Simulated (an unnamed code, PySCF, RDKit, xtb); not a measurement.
**Isomers of C3H2BrClN2, a sample narrowed down**

A sample of isomers of C3H2BrClN2 is drawn. Aim: find which of them has the lowest free energy at 298.15 K, then its properties. The sample is small against all isomers, and the most stable one of this formula need not be in it.

The funnel: GFN2-xTB relaxations, single points with a density functional, relaxations at PBE-D3(BJ)/def2-SVP, harmonic vibrations (at GFN2-xTB), and a last energy at a higher level. All values are calculated.

**1. Possible bonding patterns**

Isomers were taken from a list of plausible structures; this is a sample, not all of them. That gives 6 candidates.

Candidates are built by distance geometry, with a force field where one applies, in up to four conformers (letters a to d).

**2. First filter: tight binding**

All 6 starts are relaxed the same way. One of them, c594a (taken from a list of positional isomers, embedded by distance geometry and MMFF94), in full:

start.xyz reads:

```xyz
9
c594a
C     -1.982415    -1.410131    -0.741834
C     -2.082344    -1.588031     0.590747
C      0.034333    -1.569035    -0.044294
Br     1.942018    -1.601809    -0.043582
Cl    -3.298879    -1.169774    -1.870138
N     -0.735614    -1.752670     1.011056
N     -0.656032    -1.349593    -1.148462
H     -2.904249    -1.765678     1.237718
H     -0.421490    -1.896653     1.919472
```

Command:

```bash
xtb start.xyz --gfn 2 --opt
```

Standard output, shortened:

```text
* xtb version 6.7.1
[...]
          :  # basis functions                  42          :
[...]
          :  # electrons                        38          :
[...]
          :  Hamiltonian                  GFN2-xTB          :
[...]
          :  net charge                          0          :
          :  unpaired electrons                  0          :
[...]
   *** convergence criteria satisfied after 16 iterations ***
[...]
   *** GEOMETRY OPTIMIZATION CONVERGED AFTER 7 ITERATIONS ***
[...]
   *** convergence criteria satisfied after 3 iterations ***
[...]
         ::                     SUMMARY                     ::
         :::::::::::::::::::::::::::::::::::::::::::::::::::::
         :: total energy             -21.924895865844 Eh    ::
         :: gradient norm              0.000398803198 Eh/a0 ::
         :: HOMO-LUMO gap              4.183026582814 eV    ::
         ::.................................................::
         :: SCC energy               -22.118745449518 Eh    ::
         :: -> isotropic ES            0.020587012160 Eh    ::
         :: -> anisotropic ES          0.000619354831 Eh    ::
         :: -> anisotropic XC          0.005667625150 Eh    ::
         :: -> dispersion             -0.008477957501 Eh    ::
         :: repulsion energy           0.193849583675 Eh    ::
         :: add. restraining           0.000000000000 Eh    ::
         :: total charge               0.000000000000 e     ::
         :::::::::::::::::::::::::::::::::::::::::::::::::::::
[...]
        19        2.0000           -0.4062237             -11.0539 (HOMO)
        20                         -0.2525004              -6.8709 (LUMO)
[...]
     #   Z          covCN         q      C6AA      α(0)
     1   6 C        3.153     0.153    24.430     8.083
     2   6 C        3.051    -0.029    28.676     8.782
     3   6 C        3.181     0.205    23.296     7.879
     4  35 Br       1.049    -0.099   187.734    22.092
     5  17 Cl       0.942    -0.130   103.220    15.543
     6   7 N        2.878    -0.100    23.202     7.154
     7   7 N        1.997    -0.266    27.697     7.805
     8   1 H        0.927     0.070     2.082     2.256
     9   1 H        0.860     0.196     1.126     1.662
[...]
     #   Z sym  total        # sym  WBO       # sym  WBO       # sym  WBO
 ---------------------------------------------------------------------------
     1   6 C    3.918 --     2 C    1.531     7 N    1.261     5 Cl   1.003
     2   6 C    3.934 --     1 C    1.531     6 N    1.194     8 H    0.967
                             3 C    0.113
     3   6 C    3.932 --     7 N    1.504     6 N    1.242     4 Br   1.012
                             2 C    0.113
     4  35 Br   1.167 --     3 C    1.012
     5  17 Cl   1.143 --     1 C    1.003
     6   7 N    3.582 --     3 C    1.242     2 C    1.194     9 H    0.933
                             7 N    0.103
     7   7 N    3.026 --     3 C    1.504     1 C    1.261     6 N    0.103
     8   1 H    0.995 --     2 C    0.967
     9   1 H    0.962 --     6 N    0.933
 ---------------------------------------------------------------------------
[...]
molecular dipole:
                 x           y           z       tot (Debye)
 q only:       -0.051      -0.259       1.451
   full:       -0.695      -0.275       1.608       4.507
molecular quadrupole (traceless):
[...]
          | TOTAL ENERGY              -21.924895865844 Eh   |
          | GRADIENT NORM               0.000398803198 Eh/α |
          | HOMO-LUMO GAP               4.183026582814 eV   |
           -------------------------------------------------
[...]
```

**3. What the search left**

6 of the 6 relaxations converged. 6 distinct structures remain:

```
label  start      SMILES after     spin  energy (kcal/mol)
c540a  drawn  Clc1nc(Br)c[nH]1  singlet                0.0
c594a  drawn  Clc1c[nH]c(Br)n1  singlet                0.4
c450a  drawn  Clc1cnc(Br)[nH]1  singlet                0.4
c055a  drawn  Clc1ncc(Br)[nH]1  singlet                0.5
c812a  drawn    Clc1[nH]cnc1Br  singlet                1.6
c152a  drawn    Clc1nc[nH]c1Br  singlet                1.9
```

**4. Single points on the low minima**

A choice of the minima (the low ones first, few conformers of a pattern, up to a cap) and the lowest that fell apart get a single point at r2SCAN-D4/def2-SVP on the tight-binding geometry, and one at HF/STO-3G for comparison. Some singlets are also tried as triplets at the same geometry (label ending in t). The first, c540a:

input.yaml reads:

```yaml
crystal:
  periodic: [false, false, false]
  atoms:
    - symbol: C
      position_ang: [-1.386936, -0.597027, -0.555247]
    - symbol: C
      position_ang: [-1.667781, -1.882869, 1.093552]
    - symbol: C
      position_ang: [-0.627419, -2.417978, 0.387257]
    - symbol: Br
      position_ang: [-2.427021, -2.532325, 2.666363]
    - symbol: Cl
      position_ang: [-1.513699, 0.654456, -1.681072]
    - symbol: N
      position_ang: [-2.131790, -0.753112, 0.500374]
    - symbol: N
      position_ang: [-0.453701, -1.575957, -0.680750]
    - symbol: H
      position_ang: [-0.029931, -3.288304, 0.555308]
    - symbol: H
      position_ang: [0.232656, -1.662580, -1.412875]
basis:
  gaussian:
    orbitals: def2-SVP
total_charge: 0
hamiltonian:
  xc: {name: r2SCAN}
  dispersion: d4
scf:
  lower_state_search: off
output: {orbitals: {seedname: orbitals}}
```

Command:

```bash
dft run input.yaml --threads 2 --pin off --max-ram 5220MiB --events-out events.jsonl --progress --plain --runs-dir runs
```

Standard output, shortened:

```text
Warning: RAYON_NUM_THREADS=2 ignored (pool sized by the plan → 2); use --threads N
Functional definition: r2SCAN
  name "r2SCAN"
[...]
1474 factors; their error is unknown
[...]
mean field -88670.74824145 eV, -3258.5898946814 hartree, gradient 2.3e-6 eV, S^2 0.000000; 0 other end points of the search recorded, 0 dependent functions left out
reference -88670.74824894 eV, -3258.5898949568 hartree; 43, 43 occupied and 87, 87 virtual orbitals, 1474 factors
Total energy: -88670.82435516 eV, -3258.5926918087 hartree
Checks for a lower state left out: stability, starts, cluster_reference, orbital_swaps, neighbouring_geometries, increment
```

It took 7.8 s on 2 threads of AMD EPYC (Zen 3), shared host; peak memory 0.18 GiB.

Relative energies in kcal/mol, each column from its lowest structure that stays in one piece:

```
 label            SMILES     spin  GFN2-xTB  HF/STO-3G  r2SCAN-D4/def2-SVP
 c540a  Clc1nc(Br)c[nH]1  singlet       0.0        1.3                 0.0
 c594a  Clc1c[nH]c(Br)n1  singlet       0.4        0.0                 0.4
 c055a  Clc1ncc(Br)[nH]1  singlet       0.5        2.3                 1.2
 c152a    Clc1nc[nH]c1Br  singlet       1.9        1.5                 1.3
 c812a    Clc1[nH]cnc1Br  singlet       1.6        1.8                 1.7
 c450a  Clc1cnc(Br)[nH]1  singlet       0.4        1.3                 1.9
c594at  Clc1c[nH]c(Br)n1  triplet         –          –                96.6
c540at  Clc1nc(Br)c[nH]1  triplet         –          –                96.6
c055at  Clc1ncc(Br)[nH]1  triplet         –          –                99.0
```

**5. Relaxing the best candidates**

6 candidates are relaxed at PBE-D3(BJ)/def2-SVP (chosen among the lowest in one piece). The first, c540a:

input.yaml reads:

```yaml
crystal:
  periodic: [false, false, false]
  atoms:
    - {symbol: C, position_ang: [-1.386936, -0.597027, -0.555247]}
    - {symbol: C, position_ang: [-1.667781, -1.882869, 1.093552]}
    - {symbol: C, position_ang: [-0.627419, -2.417978, 0.387257]}
    - {symbol: Br, position_ang: [-2.427021, -2.532325, 2.666363]}
    - {symbol: Cl, position_ang: [-1.513699, 0.654456, -1.681072]}
    - {symbol: N, position_ang: [-2.131790, -0.753112, 0.500374]}
    - {symbol: N, position_ang: [-0.453701, -1.575957, -0.680750]}
    - {symbol: H, position_ang: [-0.029931, -3.288304, 0.555308]}
    - {symbol: H, position_ang: [0.232656, -1.662580, -1.412875]}
basis:
  gaussian:
    orbitals: def2-SVP
hamiltonian:
  xc: pbe
  dispersion: d3bj
scf:
  lower_state_search: off
relax:
  f_tol: 0.006
```

Command:

```bash
dft run input.yaml --threads 2 --pin off --max-ram 5220MiB --events-out events.jsonl --progress --plain --runs-dir runs
```

Standard output, shortened:

```text
Warning: RAYON_NUM_THREADS=2 ignored (pool sized by the plan → 2); use --threads N
[...]
Functional definition: PBE
  name "PBE"
[...]
1474 factors; their error is unknown
[...]
mean field -88652.49671247 eV, -3257.9191633627 hartree, gradient 5.8e-6 eV, S^2 0.000000; 0 other end points of the search recorded, 0 dependent functions left out
[...]
reference -88652.49674420 eV, -3257.9191645290 hartree; 43, 43 occupied and 87, 87 virtual orbitals, 1474 factors
relax step   1: F+E_penalty+E_count = -88652.77414488 eV  Δ(F+E_penalty+E_count) = +0.000e0 eV  max|allowed force component| = 7.583e-1 eV/Å  Δτ_max = 0.0000 Å  (21 SCF iters, accepted)
[...]
relax step   5: F+E_penalty+E_count = -88652.84297858 eV  Δ(F+E_penalty+E_count) = -4.579e-5 eV  max|allowed force component| = 1.086e-2 eV/Å  Δτ_max = 0.0019 Å  (24 SCF iters, accepted)
[...]
Atom 0 at    -1.393547    -0.586156    -0.558759 Å, force    -0.000924    -0.000017     0.001209 eV/Å
Atom 1 at    -1.681987    -1.876454     1.103047 Å, force    -0.000762     0.000806     0.000087 eV/Å
Atom 2 at    -0.623897    -2.430495     0.396233 Å, force     0.000572    -0.000274    -0.000325 eV/Å
Atom 3 at    -2.429853    -2.552773     2.691130 Å, force     0.000104     0.000235    -0.000363 eV/Å
Atom 4 at    -1.503456     0.679233    -1.716480 Å, force     0.000275    -0.000579     0.000282 eV/Å
Atom 5 at    -2.151335    -0.738239     0.506916 Å, force    -0.000234     0.000092     0.000080 eV/Å
Atom 6 at    -0.452816    -1.575463    -0.680877 Å, force     0.000906     0.000400    -0.001458 eV/Å
Atom 7 at    -0.006946    -3.318180     0.559640 Å, force     0.000281    -0.000317    -0.000025 eV/Å
Atom 8 at     0.238215    -1.657167    -1.427939 Å, force    -0.000218    -0.000346     0.000514 eV/Å
Dipole moment:     0.670481    -0.297630    -0.502339 e Å
Checks for a lower state left out: stability, starts, cluster_reference, orbital_swaps, neighbouring_geometries, increment
```

Wall time 35 s (2 threads of AMD EPYC (Zen 3), shared host); peak memory 0.18 GiB.

Energy change by step (eV): 0.0000, -0.0598, -0.0685, -0.0688, -0.0688, -0.0688.

After the run. Bond lengths: C2–C3 1.388 Å, C2–Br4 1.881 Å, C1–Cl5 1.719 Å, C1–N6 1.316 Å, C2–N6 1.368 Å, C1–N7 1.371 Å, C3–N7 1.386 Å, C3–H8 1.093 Å, N7–H9 1.021 Å. Some angles: C2–C3–N7 104.1°, C3–C2–Br4 126.1°, C3–C2–N6 111.8°, Br4–C2–N6 122.0°, Cl5–C1–N6 126.4°, Cl5–C1–N7 121.0°, N6–C1–N7 112.6°, C1–N6–C2 104.6°, C1–N7–C3 106.9°, C2–C3–H8 132.7°.

**6. Ranking at PBE-D3(BJ)/def2-SVP**

```
label     spin  r2SCAN-D4/def2-SVP (kcal/mol)  PBE-D3(BJ)/def2-SVP, relaxed (kcal/mol)  time
c540a  singlet                            0.0                                      0.0  35 s
c594a  singlet                            0.4                                      0.3  36 s
c055a  singlet                            1.2                                      1.0  29 s
c152a  singlet                            1.3                                      1.0  34 s
c812a  singlet                            1.7                                      1.6  30 s
c450a  singlet                            1.9                                      1.7  33 s
```

c540a: Bond lengths: C2–C3 1.388 Å, C2–Br4 1.881 Å, C1–Cl5 1.719 Å, C1–N6 1.316 Å, C2–N6 1.368 Å, C1–N7 1.371 Å, C3–N7 1.386 Å, C3–H8 1.093 Å, N7–H9 1.021 Å. Some angles: C2–C3–N7 104.1°, C3–C2–Br4 126.1°, C3–C2–N6 111.8°, Br4–C2–N6 122.0°, Cl5–C1–N6 126.4°, Cl5–C1–N7 121.0°, N6–C1–N7 112.6°, C1–N6–C2 104.6°, C1–N7–C3 106.9°, C2–C3–H8 132.7°.

c594a: Bond lengths: C1–C2 1.389 Å, C3–Br4 1.876 Å, C1–Cl5 1.724 Å, C2–N6 1.385 Å, C3–N6 1.370 Å, C1–N7 1.368 Å, C3–N7 1.316 Å, C2–H8 1.093 Å, N6–H9 1.021 Å. Some angles: C1–C2–N6 104.1°, C2–C1–Cl5 126.4°, C2–C1–N7 111.7°, Cl5–C1–N7 121.9°, Br4–C3–N6 121.1°, Br4–C3–N7 126.4°, N6–C3–N7 112.6°, C2–N6–C3 107.0°, C1–N7–C3 104.6°, C1–C2–H8 132.6°.

c055a: Bond lengths: C2–C3 1.386 Å, C3–Br4 1.871 Å, C1–Cl5 1.720 Å, C1–N6 1.313 Å, C2–N6 1.379 Å, C1–N7 1.373 Å, C3–N7 1.386 Å, C2–H8 1.096 Å, N7–H9 1.021 Å. Some angles: C2–C3–Br4 132.4°, C2–C3–N7 106.0°, Br4–C3–N7 121.6°, C3–C2–N6 109.8°, Cl5–C1–N6 126.6°, Cl5–C1–N7 120.8°, N6–C1–N7 112.6°, C1–N6–C2 105.7°, C1–N7–C3 106.0°, C3–C2–H8 127.8°.

c152a: Bond lengths: C1–C3 1.393 Å, C3–Br4 1.864 Å, C1–Cl5 1.720 Å, C1–N6 1.363 Å, C2–N6 1.325 Å, C2–N7 1.371 Å, C3–N7 1.383 Å, C2–H8 1.097 Å, N7–H9 1.021 Å. Some angles: C1–C3–Br4 132.0°, C1–C3–N7 105.0°, Br4–C3–N7 123.0°, C3–C1–Cl5 126.2°, C3–C1–N6 110.6°, Cl5–C1–N6 123.2°, C1–N6–C2 105.8°, N6–C2–N7 111.6°, C2–N7–C3 107.0°, N6–C2–H8 125.9°.

**7. Are they minima? Harmonic frequencies**

The lowest few go on as finalists. In this search the thermal terms come from GFN2-xTB at its own nearest minimum. The first, c540a:

start.xyz reads:

```xyz
9
c540a
C     -1.393547    -0.586156    -0.558759
C     -1.681987    -1.876454     1.103047
C     -0.623897    -2.430495     0.396233
Br    -2.429853    -2.552773     2.691130
Cl    -1.503456     0.679233    -1.716480
N     -2.151335    -0.738239     0.506916
N     -0.452816    -1.575463    -0.680877
H     -0.006946    -3.318180     0.559640
H      0.238215    -1.657167    -1.427939
```

Command:

```bash
xtb start.xyz --gfn 2 --ohess tight
```

Standard output, shortened:

```text
* xtb version 6.7.1
[...]
          :  # basis functions                  42          :
[...]
          :  # electrons                        38          :
[...]
          :  Hamiltonian                  GFN2-xTB          :
[...]
          :  net charge                          0          :
          :  unpaired electrons                  0          :
[...]
   *** convergence criteria satisfied after 15 iterations ***
[...]
   *** GEOMETRY OPTIMIZATION CONVERGED AFTER 6 ITERATIONS ***
[...]
   *** convergence criteria satisfied after 3 iterations ***
[...]
         ::                     SUMMARY                     ::
         :::::::::::::::::::::::::::::::::::::::::::::::::::::
         :: total energy             -21.925578241977 Eh    ::
         :: gradient norm              0.000180560274 Eh/a0 ::
         :: HOMO-LUMO gap              4.222896636661 eV    ::
         ::.................................................::
         :: SCC energy               -22.119397783338 Eh    ::
         :: -> isotropic ES            0.020916705789 Eh    ::
         :: -> anisotropic ES         -0.000266842312 Eh    ::
         :: -> anisotropic XC          0.004816451463 Eh    ::
         :: -> dispersion             -0.008471958406 Eh    ::
         :: repulsion energy           0.193819541361 Eh    ::
         :: add. restraining           0.000000000000 Eh    ::
         :: total charge              -0.000000000000 e     ::
         :::::::::::::::::::::::::::::::::::::::::::::::::::::
[...]
        19        2.0000           -0.4039685             -10.9925 (HOMO)
        20                         -0.2487800              -6.7696 (LUMO)
[...]
molecular dipole:
                 x           y           z       tot (Debye)
 q only:        1.119      -0.573      -0.761
   full:        1.563      -0.258      -1.614       5.748
molecular quadrupole (traceless):
[...]
          | TOTAL ENERGY              -21.925578242030 Eh   |
          | TOTAL ENTHALPY            -21.868459313952 Eh   |
          | TOTAL FREE ENERGY         -21.907954895201 Eh   |
          | GRADIENT NORM               0.000182249146 Eh/α |
[...]
```

**8. Zero-point energy and free-energy terms**

As xtb prints them, at 298.15 K, with its own treatment of low modes:

```
label            SMILES     spin  lowest mode (cm⁻¹)  zero-point (kcal/mol)  G − E (kcal/mol)
c540a  Clc1nc(Br)c[nH]1  singlet                 146                   31.3              11.1
c594a  Clc1c[nH]c(Br)n1  singlet                 145                   31.3              11.1
c055a  Clc1ncc(Br)[nH]1  singlet                 138                   31.3              11.0
c152a    Clc1nc[nH]c1Br  singlet                 113                   31.3              11.0
c812a    Clc1[nH]cnc1Br  singlet                 114                   31.4              11.1
c450a  Clc1cnc(Br)[nH]1  singlet                 139                   31.3              11.0
```

**9. Last filter: a higher level**

Each finalist gets a single point at CCSD(T)/def2-SVP + MP2/def2-TZVPP - MP2/def2-SVP.

c540a, CCSD(T)/def2-SVP:

input.yaml reads:

```yaml
basis:
  gaussian:
    orbitals: def2-SVP
crystal:
  periodic: [false, false, false]
  atoms:
    - symbol: C
      position_ang: [-1.393547, -0.586156, -0.558759]
    - symbol: C
      position_ang: [-1.681987, -1.876454, 1.103047]
    - symbol: C
      position_ang: [-0.623897, -2.430495, 0.396233]
    - symbol: Br
      position_ang: [-2.429853, -2.552773, 2.691130]
    - symbol: Cl
      position_ang: [-1.503456, 0.679233, -1.716480]
    - symbol: N
      position_ang: [-2.151335, -0.738239, 0.506916]
    - symbol: N
      position_ang: [-0.452816, -1.575463, -0.680877]
    - symbol: H
      position_ang: [-0.006946, -3.318180, 0.559640]
    - symbol: H
      position_ang: [0.238215, -1.657167, -1.427939]
correlation:
  method: ccsd_t
  frozen_orbitals: {Br: 9, H: 0, C: 1, Cl: 5, "N": 1}
```

Command:

```bash
dft run input.yaml --threads 2 --pin off --max-ram 5220MiB --events-out events.jsonl --progress --plain --runs-dir runs
```

Standard output, shortened:

```text
Warning: RAYON_NUM_THREADS=2 ignored (pool sized by the plan → 2); use --threads N
Functional definition: HF
  name "HF"
[...]
1294 factors; integrals over basis functions are off by at most 1.2e-3 eV
[...]
mean field -88570.95717914 eV, -3254.9226407824 hartree, gradient 7.6e-6 eV, S^2 0.000000; 0 other end points of the search recorded, 0 dependent functions left out
19 core orbitals not correlated: weight in the atoms' cores, before any rotation towards them, 1.000 or more for the frozen orbitals, at most 0.000 for the correlated occupied ones
reference -88570.95717914 eV, -3254.9226407824 hartree; 24, 24 occupied and 87, 87 virtual orbitals, 1294 factors
second order -29.41420386 eV of doubles, -0.00000000 eV of singles
cycle   1  -29.07306786 eV  change    3.4e-1 eV  update   1.3e-1
[...]
cycle   9  -29.98759348 eV  change   -3.1e-5 eV  update   4.0e-5
perturbative correction -1.14110893 eV, -0.0419349799 hartree
Total energy: -88602.08588155 eV, -3256.0665994962 hartree
```

It took 96 s on 2 threads of AMD EPYC (Zen 3), shared host; peak memory 0.85 GiB.

**10. c540a at MP2/def2-TZVPP**

input.yaml reads:

```yaml
crystal:
  periodic: [false, false, false]
  atoms:
    - {symbol: C, position_ang: [-1.393547, -0.586156, -0.558759]}
    - {symbol: C, position_ang: [-1.681987, -1.876454, 1.103047]}
    - {symbol: C, position_ang: [-0.623897, -2.430495, 0.396233]}
    - {symbol: Br, position_ang: [-2.429853, -2.552773, 2.691130]}
    - {symbol: Cl, position_ang: [-1.503456, 0.679233, -1.716480]}
    - {symbol: N, position_ang: [-2.151335, -0.738239, 0.506916]}
    - {symbol: "N", position_ang: [-0.452816, -1.575463, -0.680877]}
    - {symbol: H, position_ang: [-0.006946, -3.318180, 0.559640]}
    - {symbol: H, position_ang: [0.238215, -1.657167, -1.427939]}
basis:
  gaussian: {orbitals: def2-TZVPP}
correlation: {method: mp2, frozen_orbitals: {Br: 9, H: 0, C: 1, Cl: 5, "N": 1}}
```

Command:

```bash
dft run input.yaml --threads 2 --pin off --max-ram 5220MiB --events-out events.jsonl --progress --plain --runs-dir runs
```

Standard output:

```text
Warning: RAYON_NUM_THREADS=2 ignored (pool sized by the plan → 2); use --threads N
[... 2 set-up lines as earlier in the session ...]
  exchange = exact_x
  correlation = 0
1728 factors; integrals over basis functions are off by at most 8.7e-4 eV
mean field evaluation 1: about -88586.4364 eV, gradient 3.8e1 eV
mean field evaluation 2: about -88586.8906 eV, gradient 3.8e1 eV
mean field evaluation 4: about -88590.6779 eV, gradient 5.0e0 eV
mean field evaluation 8: about -88590.7781 eV, gradient 6.4e-1 eV
mean field evaluation 16: about -88590.7809 eV, gradient 5.3e-6 eV
mean field -88590.78090607 eV, -3255.6511493101 hartree, gradient 5.3e-6 eV, S^2 0.000000; 0 other end points of the search recorded, 0 dependent functions left out
19 core orbitals not correlated: weight in the atoms' cores, before any rotation towards them, 1.000 or more for the frozen orbitals, at most 0.000 for the correlated occupied ones
reference -88590.78090607 eV, -3255.6511493101 hartree; 24, 24 occupied and 230, 230 virtual orbitals, 1728 factors
second order -36.35704159 eV of doubles, -0.00000000 eV of singles
Total energy: -88627.13794767 eV, -3256.9872459450 hartree
```

Wall time 42 s (2 threads of AMD EPYC (Zen 3), shared host); peak memory 0.84 GiB.

(Continued in part 2 of 2.)
